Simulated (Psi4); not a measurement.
# BaF (SMILES [F][Ba]): USCAN/def2-SVP (core potential, ints tolerance 1e-10, sweep point 5), part 2 of 2

Psi4 1.11.

## 3. The singlet anion

File input.dat:

```
memory 1600 mb

molecule geom {
  -1 1
  F      0.00000000     0.00000000    -0.15909604
  Ba     0.00000000     0.00000000     3.90135848
  units bohr
  symmetry c1
}

set globals {
  puream true
  scf_type direct
  dft_radial_points 99
  dft_spherical_points 590
  ints_tolerance 1e-10
  maxiter 60
}

energy("scan/def2-SVP")
print_variables()
```

On the command line:

```
$ psi4 input.dat output.dat -n 1
```

output.dat:

```text
Psi4 1.11 release

   => Loading Basis Set <=

    Name: DEF2-SVP
    Role: ORBITAL
    Keyword: BASIS

    !!!  WARNING: ECP capability is in beta. Please check occupations closely.  !!!

         ---------------------------------------------------------
                                   SCF
                              RKS Reference
                        1 Threads,   1525 MiB Core
         ---------------------------------------------------------

  ==> Geometry <==

    Molecular point group: c1
    Full point group: C_inf_v

    Geometry (in Bohr), charge = -1, multiplicity = 1:

       Center              X                  Y                   Z               Mass
    ------------   -----------------  -----------------  -----------------  -----------------
         F            0.000000000000     0.000000000000    -3.568801509284    18.998403162730
         BA           0.000000000000     0.000000000000     0.491653010716   137.905247000000

  Running in c1 symmetry.

  Rotational constants: A = ************  B =      0.21867  C =      0.21867 [cm^-1]
  Rotational constants: A = ************  B =   6555.42405  C =   6555.42405 [MHz]
  Nuclear repulsion =   22.165006295896152

  Charge       = -1
  Multiplicity = 1
  Electrons    = 20
  Nalpha       = 10
  Nbeta        = 10

  ==> Algorithm <==

  SCF Algorithm Type is DIRECT.
  DIIS enabled.
  MOM disabled.
  Fractional occupation disabled.
  Guess Type is SAD.
  Energy threshold   = 1.00e-06
  Density threshold  = 1.00e-06
  Integral threshold = 1.00e-10

  ==> Primary Basis <==

  Basis Set: DEF2-SVP
    Blend: DEF2-SVP
    Number of shells: 16
    Number of basis functions: 44
    Number of Cartesian functions: 50
    Spherical Harmonics?: true
    Max angular momentum: 3

  Core potential: DEF2-SVP
    Number of shells: 4
    Number of ECP primitives: 10
    Number of ECP core electrons: 46
    Max angular momentum: 3

  ==> DFT Potential <==

   => LibXC <=

    Version 7.1.2

   => Composite Functional: SCAN <=

    Deriv               =              1
    GGA                 =           TRUE
    Meta                =           TRUE

    Exchange Hybrid     =          FALSE
    MP2 Hybrid          =          FALSE

   => Exchange Functionals <=

    1.0000   XC_MGGA_X_SCAN

   => Correlation Functionals <=

    1.0000   XC_MGGA_C_SCAN

   => LibXC Density Thresholds  <==

    XC_MGGA_C_SCAN:  1.00E-15
    XC_MGGA_X_SCAN:  1.00E-15

   => Molecular Quadrature <=

    Radial Scheme          =       TREUTLER
    Pruning Scheme         =           NONE
    Nuclear Scheme         =       TREUTLER

    Blocking Scheme        =         OCTREE
    BS radius alpha        =              1
    Pruning alpha          =              1
    Radial Points          =             99
    Spherical Points       =            590
    Total Points           =         111226
    Total Blocks           =            946
    Max Points             =            256
    Max Functions          =             44
    Weights Tolerance      =       1.00E-15

   => Loading Basis Set <=

    Name: (DEF2-SVP AUX)
    Role: JKFIT
    Keyword: DF_BASIS_SCF

  Starting with a DF guess...

  ==> Integral Setup <==

  DFHelper Memory: AOs need 0.004 GiB; user supplied 0.798 GiB.
  SCF_SUBTYPE=INCORE selected. In-core MEM_DF algorithm will be used.
  Using in-core AOs.

  ==> MemDFJK: Density-Fitted J/K Matrices <==

    J tasked:                   Yes
    K tasked:                    No
    wK tasked:                   No
    Memory [MiB]:               817
    Algorithm:                 Core
    Schwarz Cutoff:           1E-10
    Mask sparsity (%):       0.0000
    Fitting Condition:        1E-10

   => Auxiliary Basis Set <=

  Basis Set: (DEF2-SVP AUX)
    Blend: DEF2-UNIVERSAL-JKFIT
    Number of shells: 59
    Number of basis functions: 207
    Number of Cartesian functions: 264
    Spherical Harmonics?: true
    Max angular momentum: 5

  Cached 100.0% of DFT collocation blocks in 0.320 [GiB].

  Minimum eigenvalue in the overlap matrix is 5.3719120986E-02.
  Reciprocal condition number of the overlap matrix is 1.8834185282E-02.
    Using symmetric orthogonalization.

  ==> Pre-Iterations <==

  SCF Guess: Superposition of Atomic Densities via on-the-fly atomic UHF (no occupation information).

   -------------------------
    Irrep   Nso     Nmo
   -------------------------
     A         44      44
   -------------------------
    Total      44      44
   -------------------------

  ==> Iterations <==

                           Total Energy        Delta E     RMS |[F,P]|

   @DF-RKS iter SAD:  -124.95037429336055   -1.24950e+02   0.00000e+00
   @DF-RKS iter   1:  -125.12954887128936   -1.79175e-01   1.34946e-02 ADIIS/DIIS
   @DF-RKS iter   2:  -114.87142930622421    1.02581e+01   7.13029e-02 ADIIS/DIIS
   @DF-RKS iter   3:  -125.00920238464123   -1.01378e+01   2.00367e-02 ADIIS/DIIS
   @DF-RKS iter   4:  -125.28565937441992   -2.76457e-01   1.87834e-03 ADIIS/DIIS
   @DF-RKS iter   5:  -125.28917982597599   -3.52045e-03   7.14153e-04 ADIIS/DIIS
   @DF-RKS iter   6:  -125.28983170031879   -6.51874e-04   6.93042e-05 DIIS
   @DF-RKS iter   7:  -125.28983989004531   -8.18973e-06   2.96440e-05 DIIS
   @DF-RKS iter   8:  -125.28984068542252   -7.95377e-07   2.63940e-06 DIIS
   @DF-RKS iter   9:  -125.28984069534454   -9.92202e-09   4.54723e-07 DIIS

  DF guess converged.

  ==> DirectJK: Integral-Direct J/K Matrices <==

    J tasked:                  Yes
    K tasked:                   No
    wK tasked:                  No
    Integrals threads:           1
    Screening Type:           CSAM
    Screening Cutoff:        1E-10
    Incremental Fock:           No

   @RKS iter  10:  -125.28979757108161   -1.25290e+02   1.41087e-06 DIIS
   @RKS iter  11:  -125.28979757801837   -6.93676e-09   7.21926e-07 DIIS
  Energy and wave function converged.

  ==> Post-Iterations <==

   Electrons on quadrature grid:
      Ntotal   =   20.0000053176 ; deviation = 5.318e-06

    Orbital Energies [Eh]
    ---------------------

    Doubly Occupied:

       1A    -24.259482     2A     -1.122503     3A     -0.867940
       4A     -0.543826     5A     -0.543826     6A     -0.526344
       7A     -0.157773     8A     -0.157773     9A     -0.149910
      10A      0.028678

    Virtual:

      11A      0.082901    12A      0.082901    13A      0.094650
      14A      0.094681    15A      0.097231    16A      0.136598
      17A      0.136598    18A      0.140726    19A      0.193914
      20A      0.204758    21A      0.204777    22A      0.215047
      23A      0.215047    24A      0.267072    25A      0.417805
      26A      0.417805    27A      0.420560    28A      0.420561
      29A      0.430540    30A      0.430540    31A      0.465550
      32A      1.222771    33A      1.222771    34A      1.315881
      35A      1.431449    36A      1.453982    37A      1.453982
      38A      2.100717    39A      3.291769    40A      3.291911
      41A      3.302672    42A      3.302672    43A      3.330892
      44A     83.464116

    Final Occupation by Irrep:
              A
    DOCC [    10 ]
    NA   [    10 ]
    NB   [    10 ]

  @RKS Final Energy:  -125.28979757801837

   => Energetics <=

    Nuclear Repulsion Energy =             22.1650062958961520
    One-Electron Energy =                -229.1011217495621963
    Two-Electron Energy =                  95.9060801652760802
    DFT Exchange-Correlation Energy =     -14.2597622896283927
    Empirical Dispersion Energy =           0.0000000000000000
    VV10 Nonlocal Energy =                  0.0000000000000000
    Total Energy =                       -125.2897975780183657

Computation Completed

Properties will be evaluated at   0.000000,   0.000000,   0.000000 [a0]

Properties computed using the SCF density matrix

 Multipole Moments:

 ------------------------------------------------------------------------------------
     Multipole            Electronic (a.u.)      Nuclear  (a.u.)        Total (a.u.)
 ------------------------------------------------------------------------------------

 L = 1.  Multiply by 2.5417464519 to convert [e a0] to [Debye]
 Dipole X            :          0.0000037            0.0000000            0.0000037
 Dipole Y            :          0.0000015            0.0000000            0.0000015
 Dipole Z            :         26.6010473          -27.2026835           -0.6016362
 Magnitude           :                                                    0.6016362

 ------------------------------------------------------------------------------------

	total time  =          7 seconds =       0.12 minutes

  Variable Map:
  ----------------------------------------------------------------------------
  "CURRENT ENERGY"              =>    -125.289797578018
  "CURRENT REFERENCE ENERGY"    =>    -125.289797578018
  "DD SOLVATION ENERGY"         =>       0.000000000000
  "DFT FUNCTIONAL TOTAL ENERGY" =>    -125.289797578018
  "DFT TOTAL ENERGY"            =>    -125.289797578018
  "DFT VV10 ENERGY"             =>       0.000000000000
  "DFT XC ENERGY"               =>     -14.259762289628
  "GRID ELECTRONS ALPHA"        =>      10.000002658822
  "GRID ELECTRONS BETA"         =>      10.000002658822
  "GRID ELECTRONS TOTAL"        =>      20.000005317643
  "NUCLEAR REPULSION ENERGY"    =>      22.165006295896
  "ONE-ELECTRON ENERGY"         =>    -229.101121749562
  "PCM POLARIZATION ENERGY"     =>       0.000000000000
  "PE ENERGY"                   =>       0.000000000000
  "SCF ITERATION ENERGY"        =>    -125.289797578018
  "SCF ITERATIONS"              =>      11.000000000000
  "SCF TOTAL ENERGY"            =>    -125.289797578018
  "TWO-ELECTRON ENERGY"         =>      95.906080165276
  "XC GRID RADIAL POINTS"       =>      99.000000000000
  "XC GRID SPHERICAL POINTS"    =>     590.000000000000
  "XC GRID TOTAL POINTS"        =>  111226.000000000000

  Array Variable Map:
  ----------------------------------------------------------------------------
  "CURRENT DIPOLE"              =>       0.000003659563 ... -0.601636212372 1 by 3
  "SCF DIPOLE"                  =>       0.000003659563 ... -0.601636212372 1 by 3
  "SCF TOTAL ENERGIES"          =>    -125.289797571082 ... -125.289797578018 1 by 2

    Psi4 run time: 0:00:07.25
```

It took 9 s on 1 thread of Intel Xeon at 2.70GHz, shared host; peak memory 0.54 GiB.

## 4. Outcome

What follows sums up all 2 parts.

At USCAN/def2-SVP (core potential, ints tolerance 1e-10, sweep point 5):

| quantity | value |
| --- | --- |
| doublet BaF: total energy | -125.26814 Eh |
| doublet BaF: dipole moment | 2.78 D |
| doublet BaF: HOMO energy (highest over α and β) | -3.04 eV |
| doublet BaF: LUMO energy (lowest over α and β) | -1.88 eV |
| doublet BaF: ⟨S²⟩ | 0.751 |
| singlet anion: total energy | -125.28980 Eh |
| singlet anion: HOMO energy | 0.78 eV |
| singlet anion: LUMO energy | 2.26 eV |
| singlet anion: HOMO–LUMO gap (to an unbound level, set by the basis) | 1.48 eV |
| vertical electron affinity (to the singlet anion) | 0.589 eV |

At fixed nuclei the extra electron is bound by 0.59 eV (13.6 kcal/mol). The basis has no diffuse functions, so the error can be as large as this value. The HOMO (singlet anion) lies at positive energy, 0.78 eV, as semi-local functionals often give for anions; only total energies tell whether the electron is bound.
